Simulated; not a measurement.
# ZrC4: from a guess to a relaxed structure, part 2 of 2

The task: take a trial cell of ZrC4 to zero force and stress.

DFT PBE, scalar-relativistic, plane waves, PAW. Earlier steps stand in the parts before.

## Step 5: Full relaxation

The end of the coarse run is made exact in the group found at a tolerance of 0.06 Å and reduced to its primitive cell.

The input, input.yaml:

```yaml
crystal:
  lattice:
    - [3.7678123154, 0.0, 0.0]
    - [-1.8839061577, 3.2630211818, 0.0]
    - [0.0, 0.0, 4.2420012512]
  atoms:
    - { symbol: Zr, position: [0.0, 0.0, 0.5] }
    - { symbol: C, position: [0.5, 0.0, 0.0] }
    - { symbol: C, position: [0.0, 0.5, 0.0] }
    - { symbol: C, position: [0.5, 0.5, 0.0] }
    - { symbol: C, position: [0.0, 0.0, 0.0] }
basis:
  ecutwfc: 420
kpoints:
  mp_grid: { grid: [12, 12, 10] }
hamiltonian:
  xc: pbe
scf:
  occupations: { method: gaussian, width: 0.1 }
output:
  forces: true
  stress: true
  eigenvalues: true
  write_density: true
  write_potential: true
  elf: true
  volumetric_format: npy
relax:
  adjacent_minimum: "off"
  f_tol: 0.01
  max_steps: 80
  cell: { stress_tol: 0.05 }
```

Started as:

```
$ dft run input.yaml --threads 1 --pin off --max-ram 2560MiB --backend cpu --events-out ev --progress --plain --runs-dir out
```

Standard output:

```text
Warning: RAYON_NUM_THREADS=1 ignored (pool sized by the plan → 1); use --threads N
Engine: dft, aarch64-unknown-linux-gnu
Pseudopotentials: kind: paw
Pseudopotential: Zr, paw, valence charge 12, recommended cutoff 420 eV (normal), Zr.paw
Pseudopotential: C, paw, valence charge 4, recommended cutoff 420 eV (normal), C.paw
Functional definition: PBE
  parameter kappa = 0.804
  parameter beta = 0.06672455060314922
  exchange = pbe_x(kappa = kappa, mu = beta*pi^2/3)
  correlation = pbe_c(beta = beta)
Crystal: 5 atoms, lattice volume = 52.153 Å³
Basis set: ecut = 420 eV, 1011 PW (Γ), exchange–correlation on 54×54×60 points (8 copies of the dense FFT grid, shifted against one another)
Bands: 19, of which v1, the nominal top of the filled ones, is band 14 counted from 1 (13 counted from 0)
Symmetry: 24 space group operations
Space group: P6/mmm (ITA 191), of the structure as read, at distance tolerance 3.7e-5 Å
k-points: 114 of 1440
Non-local potential: Zr, projectors of the file, l = 0: 3, l = 1: 2, l = 2: 2, l = 3: 2
Non-local potential: C, projectors of the file, l = 0: 2, l = 1: 2, l = 2: 1
PAW form: soft (Blöchl's): semilocal exchange-correlation on the pseudo side does not see the compensation charge
PAW one-centre angular grid: Zr, 590 points (default); XC on 64 Gauss nodes
PAW one-centre angular grid: C, 110 points (default); XC on 64 Gauss nodes
Initial density: superposition of atomic densities (neutral atoms: chi_scale 0, normalization atom), corrected by the library's trained network
Initial wavefunctions: pseudopotential atomic-orbital guess
Functional: x = pbe(κ = 0.804, μ = 0.2195149727645171), c = pbe(β = 0.06672455060314922)
SCF iter   1: F=—  HF=-5173.675544 eV  |F-HF|=—  |Δ(HF+E_count)|=         —  Δρ=1.61e-2  dr2=2.82e-1  ethr=1.77e-3  ⟨swp⟩=4.2  Hψ=9752  notcnv=0
preconditioner: auto → Kerker (q_TF=auto, 2.460 Å⁻¹)  [metal: Δε(μ)=0.009 eV  Ē_g=9.046 eV  σ=0.100 eV  W_gap=0.05  n_scr=20 (ndim 8)  ℏωp=23.0 eV  f_vac=0.000  D(μ)=2.49/eV (n_scr^D=20)]
SCF iter   2: F=—  HF=-5173.629510 eV  |F-HF|=—  |Δ(HF+E_count)|=   4.60e-2  Δρ=8.77e-3  dr2=4.86e-2  ethr=1.01e-3  ⟨swp⟩=1.2  Hψ=3099  notcnv=0
SCF iter   3: F=—  HF=-5173.617417 eV  |F-HF|=—  |Δ(HF+E_count)|=   1.21e-2  Δρ=2.61e-3  dr2=6.55e-3  ethr=1.74e-4  ⟨swp⟩=2.0  Hψ=2907  notcnv=0
SCF iter   4: F=—  HF=-5173.615763 eV  |F-HF|=—  |Δ(HF+E_count)|=   1.65e-3  Δρ=7.16e-4  dr2=2.84e-4  ethr=2.34e-5  ⟨swp⟩=2.7  Hψ=3354  notcnv=0
SCF iter   5: F=—  HF=-5173.615759 eV  |F-HF|=—  |Δ(HF+E_count)|=   3.63e-6  Δρ=3.70e-4  dr2=9.55e-5  ethr=1.01e-6  ⟨swp⟩=2.1  Hψ=3019  notcnv=0
SCF iter   6: F=—  HF=-5173.615787 eV  |F-HF|=—  |Δ(HF+E_count)|=   2.84e-5  Δρ=7.00e-5  dr2=2.13e-6  ethr=3.41e-7  ⟨swp⟩=2.1  Hψ=3028  notcnv=0  defer=15
SCF iter   7: F=-5173.615789 eV  HF=-5173.615789 eV  |F-HF|=3.59e-8  |Δ(HF+E_count)|=   1.09e-6  Δρ=1.23e-5  dr2=5.97e-8  ethr=3.57e-10  ⟨swp⟩=8.5  Hψ=15023  notcnv=0
the search or the solves at the SCF's close seem to have found levels that the self-consistency loop had missed (the run counts 1). By its estimate they hold under 1e-12 electrons; where the run keeps them, the occupations were computed again with them
SCF 1 converged in 7 iterations: F = -5173.615789 eV  dr2 = 5.97e-8
relax step   1: F+E_penalty+E_count = -5173.61578854 eV  Δ(F+E_penalty+E_count) = +0.000e0 eV  max|allowed force component| = 3.208e-30 eV/Å  Δτ_max = 0.0000 Å  P = +1.771 GPa  Ω = 52.153 Å³  (7 SCF iters, dr2 threshold 1.00e-7 eV, accepted)
Crystal: 5 atoms, lattice volume = 52.583 Å³
Initial density: handed on by an earlier stage of this run
Initial wavefunctions: those handed on with the density
iter 1 solved again at ethr=5.04e-6 eV; its pass at ethr=3.10e-3 eV (dr2=1.41e-3 eV) is discarded
SCF iter   1: F=—  HF=-5173.617916 eV  |F-HF|=—  |Δ(HF+E_count)|=         —  Δρ=1.23e-3  dr2=1.28e-3  ethr=5.04e-6  ⟨swp⟩=2.6  Hψ=13436  notcnv=0
preconditioner: auto → Kerker (q_TF=auto, 2.456 Å⁻¹)  [metal: Δε(μ)=0.009 eV  Ē_g=8.889 eV  σ=0.100 eV  W_gap=0.05  n_scr=20 (ndim 8)  ℏωp=22.9 eV  f_vac=0.000  D(μ)=2.38/eV (n_scr^D=20)]
SCF iter   2: F=—  HF=-5173.617681 eV  |F-HF|=—  |Δ(HF+E_count)|=   2.34e-4  Δρ=4.65e-4  dr2=1.68e-4  ethr=4.58e-6  ⟨swp⟩=2.3  Hψ=2860  notcnv=0
SCF iter   3: F=—  HF=-5173.617694 eV  |F-HF|=—  |Δ(HF+E_count)|=   1.27e-5  Δρ=1.99e-4  dr2=3.48e-5  ethr=6.00e-7  ⟨swp⟩=1.1  Hψ=2182  notcnv=0
SCF iter   4: F=—  HF=-5173.617687 eV  |F-HF|=—  |Δ(HF+E_count)|=   7.09e-6  Δρ=5.46e-5  dr2=3.30e-6  ethr=1.24e-7  ⟨swp⟩=2.6  Hψ=3420  notcnv=0
SCF iter   5: F=-5173.617687 eV  HF=-5173.617687 eV  |F-HF|=6.21e-8  |Δ(HF+E_count)|=   1.53e-7  Δρ=2.69e-5  dr2=3.42e-7  ethr=1.79e-9  ⟨swp⟩=9.7  Hψ=15488  notcnv=0
SCF 2 converged in 5 iterations: F = -5173.617687 eV  dr2 = 3.42e-7
relax step   2: F+E_penalty+E_count = -5173.61768667 eV  Δ(F+E_penalty+E_count) = -1.898e-3 eV  max|allowed force component| = 4.089e-30 eV/Å  Δτ_max = 0.0000 Å  P = +0.550 GPa  Ω = 52.583 Å³  energy of the carried Pulay correction = -9.488e-4 eV  (5 SCF iters, dr2 threshold 5.00e-7 eV, accepted)
Crystal: 5 atoms, lattice volume = 52.801 Å³
iter 1 solved again at ethr=1.57e-6 eV; its pass at ethr=3.10e-3 eV (dr2=4.40e-4 eV) is discarded
SCF iter   1: F=—  HF=-5173.618217 eV  |F-HF|=—  |Δ(HF+E_count)|=         —  Δρ=6.15e-4  dr2=4.66e-4  ethr=1.57e-6  ⟨swp⟩=3.1  Hψ=13207  notcnv=0
preconditioner: auto → Kerker (q_TF=auto, 2.455 Å⁻¹)  [metal: Δε(μ)=0.025 eV  Ē_g=8.863 eV  σ=0.100 eV  W_gap=0.14  n_scr=20 (ndim 8)  ℏωp=22.9 eV  f_vac=0.000  D(μ)=2.46/eV (n_scr^D=20)]
SCF iter   2: F=—  HF=-5173.618195 eV  |F-HF|=—  |Δ(HF+E_count)|=   2.22e-5  Δρ=2.63e-4  dr2=4.35e-5  ethr=1.57e-6  ⟨swp⟩=1.8  Hψ=2329  notcnv=0
SCF iter   3: F=—  HF=-5173.618188 eV  |F-HF|=—  |Δ(HF+E_count)|=   7.49e-6  Δρ=1.17e-4  dr2=1.10e-5  ethr=1.56e-7  ⟨swp⟩=1.1  Hψ=2175  notcnv=0
SCF iter   4: F=-5173.618186 eV  HF=-5173.618186 eV  |F-HF|=6.10e-9  |Δ(HF+E_count)|=   2.11e-6  Δρ=2.55e-5  dr2=3.16e-7  ethr=1.79e-9  ⟨swp⟩=7.6  Hψ=14403  notcnv=0
SCF 3 converged in 4 iterations: F = -5173.618186 eV  dr2 = 3.16e-7
relax step   3: F+E_penalty+E_count = -5173.61818570 eV  Δ(F+E_penalty+E_count) = -4.990e-4 eV  max|allowed force component| = 1.591e-30 eV/Å  Δτ_max = 0.0000 Å  P = +0.083 GPa  Ω = 52.801 Å³  energy of the carried Pulay correction = -1.318e-3 eV  (4 SCF iters, dr2 threshold 5.00e-7 eV, accepted)
Crystal: 5 atoms, lattice volume = 52.849 Å³
iter 1 solved again at ethr=3.10e-7 eV; its pass at ethr=3.10e-3 eV (dr2=8.69e-5 eV) is discarded
SCF iter   1: F=—  HF=-5173.618153 eV  |F-HF|=—  |Δ(HF+E_count)|=         —  Δρ=2.72e-4  dr2=9.12e-5  ethr=3.10e-7  ⟨swp⟩=2.9  Hψ=13304  notcnv=0
preconditioner: auto → Kerker (q_TF=auto, 2.454 Å⁻¹)  [metal: Δε(μ)=0.023 eV  Ē_g=8.852 eV  σ=0.100 eV  W_gap=0.13  n_scr=20 (ndim 8)  ℏωp=22.8 eV  f_vac=0.000  D(μ)=2.46/eV (n_scr^D=20)]
SCF iter   2: F=—  HF=-5173.618183 eV  |F-HF|=—  |Δ(HF+E_count)|=   2.97e-5  Δρ=1.18e-4  dr2=1.15e-5  ethr=3.10e-7  ⟨swp⟩=1.7  Hψ=2321  notcnv=0
SCF iter   3: F=—  HF=-5173.618180 eV  |F-HF|=—  |Δ(HF+E_count)|=   2.21e-6  Δρ=5.42e-5  dr2=3.13e-6  ethr=4.12e-8  ⟨swp⟩=1.1  Hψ=2183  notcnv=0
SCF iter   4: F=—  HF=-5173.618180 eV  |F-HF|=—  |Δ(HF+E_count)|=   5.33e-7  Δρ=1.70e-5  dr2=1.68e-7  ethr=1.12e-8  ⟨swp⟩=2.3  Hψ=3042  notcnv=0
SCF iter   5: F=-5173.618180 eV  HF=-5173.618180 eV  |F-HF|=3.92e-8  |Δ(HF+E_count)|=   3.04e-9  Δρ=9.23e-6  dr2=5.66e-8  ethr=3.81e-10  ⟨swp⟩=8.0  Hψ=12345  notcnv=0
SCF 4 converged in 5 iterations: F = -5173.618180 eV  dr2 = 5.66e-8
relax step   4: F+E_penalty+E_count = -5173.61817976 eV  Δ(F+E_penalty+E_count) = +5.947e-6 eV  max|allowed force component| = 4.144e-29 eV/Å  Δτ_max = 0.0000 Å  P = +0.000 GPa  Ω = 52.849 Å³  energy of the carried Pulay correction = -1.385e-3 eV  (5 SCF iters, dr2 threshold 1.07e-7 eV, accepted)
Initial wavefunctions: pseudopotential atomic-orbital guess (no wavefunctions were taken with the density)
iter 1 solved again at ethr=6.90e-8 eV; its pass at ethr=3.10e-3 eV (dr2=1.93e-5 eV) is discarded
SCF iter   1: F=—  HF=-5173.619613 eV  |F-HF|=—  |Δ(HF+E_count)|=         —  Δρ=5.21e-5  dr2=2.91e-7  ethr=6.90e-8  ⟨swp⟩=3.1  Hψ=15926  notcnv=0
preconditioner: auto → Kerker (q_TF=auto, 2.454 Å⁻¹)  [metal: Δε(μ)=0.022 eV  Ē_g=8.850 eV  σ=0.100 eV  W_gap=0.12  n_scr=20 (ndim 8)  ℏωp=22.8 eV  f_vac=0.000  D(μ)=2.45/eV (n_scr^D=20)]
SCF iter   2: F=—  HF=-5173.619657 eV  |F-HF|=—  |Δ(HF+E_count)|=   4.34e-5  Δρ=2.75e-5  dr2=5.96e-8  ethr=1.04e-9  ⟨swp⟩=2.0  Hψ=3600  notcnv=0
SCF iter   3: F=—  HF=-5173.619657 eV  |F-HF|=—  |Δ(HF+E_count)|=   2.43e-7  Δρ=4.64e-6  dr2=3.52e-9  ethr=2.13e-10  ⟨swp⟩=2.0  Hψ=3309  notcnv=0
SCF iter   4: F=—  HF=-5173.619657 eV  |F-HF|=—  |Δ(HF+E_count)|=   5.16e-9  Δρ=9.74e-7  dr2=5.19e-10  ethr=1.26e-11  ⟨swp⟩=2.0  Hψ=3155  notcnv=0
SCF iter   5: F=—  HF=-5173.619657 eV  |F-HF|=—  |Δ(HF+E_count)|=  4.18e-11  Δρ=4.04e-7  dr2=1.21e-10  ethr=1.86e-12  ⟨swp⟩=2.2  Hψ=3078  notcnv=0
SCF iter   6: F=-5173.619657 eV  HF=-5173.619657 eV  |F-HF|=1.82e-12  |Δ(HF+E_count)|=  2.18e-11  Δρ=9.71e-8  dr2=8.51e-12  ethr=1.00e-12  ⟨swp⟩=5.1  Hψ=9093  notcnv=0
SCF 5 converged in 6 iterations: F = -5173.619657 eV  dr2 = 8.51e-12
relax step   5: F+E_penalty+E_count = -5173.61965715 eV  Δ(F+E_penalty+E_count) = -1.477e-3 eV  max|allowed force component| = 4.312e-29 eV/Å  Δτ_max = 0.0000 Å  P = +0.026 GPa  Ω = 52.849 Å³  stress off target by 2.97e-2 GPa  SCF on the basis re-selected at this cell (its energy is not comparable with the rows above)  (6 SCF iters)
basis re-selected at this cell: Δ(F+E_penalty+E_count) = -1.477e-3 eV, ΔP = +0.026 GPa vs the last step (what re-selecting the basis moved, of the pressure what is left beyond the Pulay correction that the steps carried, after the strain that the cell walked since its last selection, with what the two solves' SCF thresholds leave and, on support functions, any second-order correction that the steps lacked; it is no measure of the basis error at this ecutwfc). This SCF's stress stands 2.97e-2 GPa from its target on what of the cell is left free (relax.cell.stress_tol is 5.00e-2 GPa) and its largest allowed force component is 4.31e-29 eV/Å (relax.f_tol is 1.00e-2 eV/Å): within both
SCF converged after 6 iterations
Free energy (F): -5173.619657 eV
Harris-Foulkes:  -5173.619657 eV  (|F-HF|=1.82e-12)
Internal energy: -5173.607389 eV  (E = F + TS)
E sigma→0 (E₀):  -5173.613523 eV
Entropy (-TS):   -0.012268 eV (-2.454 meV/atom)
Fermi energy:    12.072747 eV
--- Per-component energies (eV) ---
  E_band       = -63.947500
  E_kinetic    = 665.571711
  E_local      = -993.697662  (includes V_loc(G=0)·N_el)
  E_nonlocal   = 190.310660
  E_hartree    = 298.929023
  E_xc         = -350.226558
  E_vxc        = -424.445374  (∫ρ·V_xc dr)
  E_paw        = -3345.114439  (= ΣΔE_a)
  E_vpaw       = -99.544875  (= ΣTr[D̂ρ^β])
  E_aug_tail   = 0.000037  (compensation charges beyond the density's cutoff)
  E_ewald      = -1639.380160
  E_smearing   = -0.012268  (= −TS)
  E_closure    = -0.000000  (closes the sum)
  Σ components = -5173.619657   (vs F -5173.619657, Δ=0.00e0)
--- Forces (eV/Å), atoms counted from 1 ---
  atom   1  Zr    -0.00000000     0.00000000     0.00000000
  atom   2  C      0.00000000     0.00000000     0.00000000
  atom   3  C     -0.00000000     0.00000000     0.00000000
  atom   4  C     -0.00000000     0.00000000    -0.00000000
  atom   5  C      0.00000000     0.00000000     0.00000000
  max |Σ_I F_I| component: 5.26e-29 eV/Å
--- Stress (GPa, compression-positive) ---
        0.024088       0.000000       0.000000
        0.000000       0.024088      -0.000000
        0.000000      -0.000000       0.029658
  P = ⅓ Tr σ = 0.0259 GPa (0.259 kbar)
--- Band table (eV; the first three rows and the last of 114) ---
  k-point 0: bands = ["-37.3902", "-15.5772", "-15.3852", "-15.3852", "-6.4521", "3.2288", "3.2288", "3.5436", "4.6721", "5.6910", "5.8496", "5.8496", "10.6972", "13.2163", "13.2163", "13.3651", "13.4017", "13.4017", "13.5167"]
  k-point 1: bands = ["-37.3900", "-15.5903", "-15.3843", "-15.3843", "-6.3930", "3.1930", "3.1930", "3.5467", "4.7231", "5.4928", "5.8713", "5.8713", "10.7800", "12.7156", "12.7156", "13.1367", "13.3737", "13.3737", "14.2248"]
  k-point 2: bands = ["-37.3897", "-15.6244", "-15.3820", "-15.3820", "-6.2352", "3.1021", "3.1021", "3.5554", "4.6835", "5.2429", "5.9301", "5.9301", "10.4975", "12.0555", "12.0555", "13.2325", "13.8093", "13.8093", "14.9449"]
  k-point 113: bands = ["-37.3770", "-15.6509", "-15.4762", "-15.4762", "-2.6500", "-2.6500", "-2.1950", "6.4844", "7.1866", "7.1866", "7.9539", "7.9539", "9.4844", "12.5968", "14.1101", "14.1101", "14.5302", "14.5302", "16.6246"]
--- Relaxed structure (4 steps of the walk, 4 accepted, 1 SCFs on fresh bases) ---
  F+E_penalty+E_count = -5173.61965715 eV   max|allowed force component| = 4.312e-29 eV/Å   (the final SCF, on the basis selected at the relaxed cell)
  cell:  # Å, volume = 52.8493 Å³
    - [3.7861036071903236, -1.2948272748936876e-34, -1.2948272748936876e-34]
    - [-1.8930518035951618, 3.27886190518672, 5.093379433539957e-19]
    - [0.0, 6.62150832802763e-19, 4.257192699884677]
  atoms:
    - { symbol: Zr, position: [6.018531076210112e-36, 1.2037062152420224e-35, 0.5000000000000001] }
    - { symbol: C, position: [0.5, 6.263498551650185e-37, -1.18232934563382e-38] }
    - { symbol: C, position: [5.551115123125783e-17, 0.5000000000000001, 0.0] }
    - { symbol: C, position: [0.5, 0.5000000000000001, 0.0] }
    - { symbol: C, position: [4.971436570468477e-37, 1.087466312955224e-36, 2.9558233640841294e-39] }
```

Run time: 29 s. Hardware: 1 thread of Arm Neoverse V2, shared host; peak memory 0.4 GiB.

Relaxation path:

| step | E - E(step 1) (eV/cell) | largest force component (eV/Å) | pressure (GPa) | volume (Å³) |
| --- | --- | --- | --- | --- |
| 1 | 0.0000 | 0.0000 | 1.77 | 52.15 |
| 2 | -0.0019 | 0.0000 | 0.55 | 52.58 |
| 3 | -0.0024 | 0.0000 | 0.08 | 52.80 |
| 4 | -0.0024 | 0.0000 | 0.00 | 52.85 |
| 5 | -0.0039 | 0.0000 | 0.03 | 52.85 |

Step 1 is the start. Step 5 repeats the geometry before it on a plane-wave basis chosen anew for that cell, so its energy need not be comparable with the rows above.

|  | before | after | change |
| --- | --- | --- | --- |
| a (Å) | 3.768 | 3.786 | +0.5 % |
| b (Å) | 3.768 | 3.786 | +0.5 % |
| c (Å) | 4.242 | 4.257 | +0.4 % |
| volume (Å³/atom) | 10.43 | 10.57 | +1.3 % |
| shortest distance (Å) | 1.884 | 1.893 | +0.5 % |
| space group (0.01 Å) | P6/mmm | P6/mmm | same |

The run keeps the 24 symmetry operations of the start, so it could not have lowered the symmetry.

Density in a lattice plane of the grid's cell (edges 3.79 and 4.26 Å, at 0.000 of the third edge), which holds Zr and C.

Ten even steps from '0' (0.09 e/Å³) to '9' (4.04 e/Å³):
```
4432111123333321111234
4432111122333221111234
3221100011222110001122
2111000000111000000111
1110000000000000000011
3321000000000000000123
7653100000000000001356
9985310000000000013589
8998520000000000025899
6898521000000000125898
8998520000000000025899
9985310000000000013589
7653100000000000001356
3321000000000000000123
1110000000000000000011
2111000000111000000111
3221100011222110001122
4432111122333221111234
4432111123333321111234
3332211223333322112233
```
Columns run along the first of these edges and rows up along the second, over one cell in 22 and 20 even steps from the bottom left corner. Atoms in the plane (fractional): Zr at (1.00, 0.50), C at (0.50, 1.00), C at (0.00, 0.00).

ELF in the same plane.

Ten even steps from ' ' (0.00) to '@' (0.89):
```
--==**##**++++####**==--==**####++++**##**==
@@@@%%%%**++++**%%%%%%%%%%%%%%**++++**%%%%@@
@@@@@@##++====**%%@@@@@@@@@@%%**====++##@@@@
####**++------==##%%@@@@@@%%##==------++**##
====--::::..::--++##%%%%%%##++--::..::::--==
****++--::......--==******==--......::--++**
%%%%%%**==::....::--======--::....::==**%%%%
##%%%%%%##++::....::------::....::++##%%%%%%
::==##%%%%**==....::::--::::....==**%%%%##==
  ..++%%%%##==::..::::--::::..::==##%%%%++..
::==##%%%%**==....::::--::::....==**%%%%##==
##%%%%%%##++::....::------::....::++##%%%%%%
%%%%%%**==::....::--======--::....::==**%%%%
****++--::......--==******==--......::--++**
====--::::..::--++##%%%%%%##++--::..::::--==
####**++------==##%%@@@@@@%%##==------++**##
@@@@@@##++====**%%@@@@@@@@@@%%**====++##@@@@
@@@@%%%%**++++**%%%%%%%%%%%%%%**++++**%%%%@@
--==**##**++++####**==--==**####++++**##**==
  ..--****++++####==..  ..==####++++****--..
```
Columns run along the first of these edges and rows up along the second, over one cell in 22 and 20 even steps from the bottom left corner. Atoms in the plane (fractional): Zr at (1.00, 0.50), C at (0.50, 1.00), C at (0.00, 0.00).

Both are smooth fields of the valence electrons: close to the nuclei they are not physical.

Maxima of ELF outside the ion cores: 0.91 in the shell around C, 0.6 Å from C; 0.89 beside C, off the lines to its neighbours, 0.8 Å from C.

## Step 6: Summary of results

What follows sums up all 2 parts. Changes of volume or cell count from the first structure of part 1.

```
                              quantity                                                                       value
symmetry at the end (tolerance 0.05 Å)                                                space group P6/mmm (No. 191)
                     conventional cell  a = 3.786 Å, b = 3.786 Å, c = 4.257 Å, α = 90.00°, β = 90.00°, γ = 120.00°
                                volume                                                               10.57 Å³/atom
              energy over the elements                                                               +2.80 eV/atom
                       gap on the mesh                                                                none (metal)
```

**Reading.** The space group P6/mmm (No. 191) is kept, and the volume per atom shrinks by 32.8 % from the first guess. With a positive formation energy it can't be a ground state. No finished test with a distortion of lower symmetry is shown, so the end may be a saddle point. Other magnetic orders were not searched.
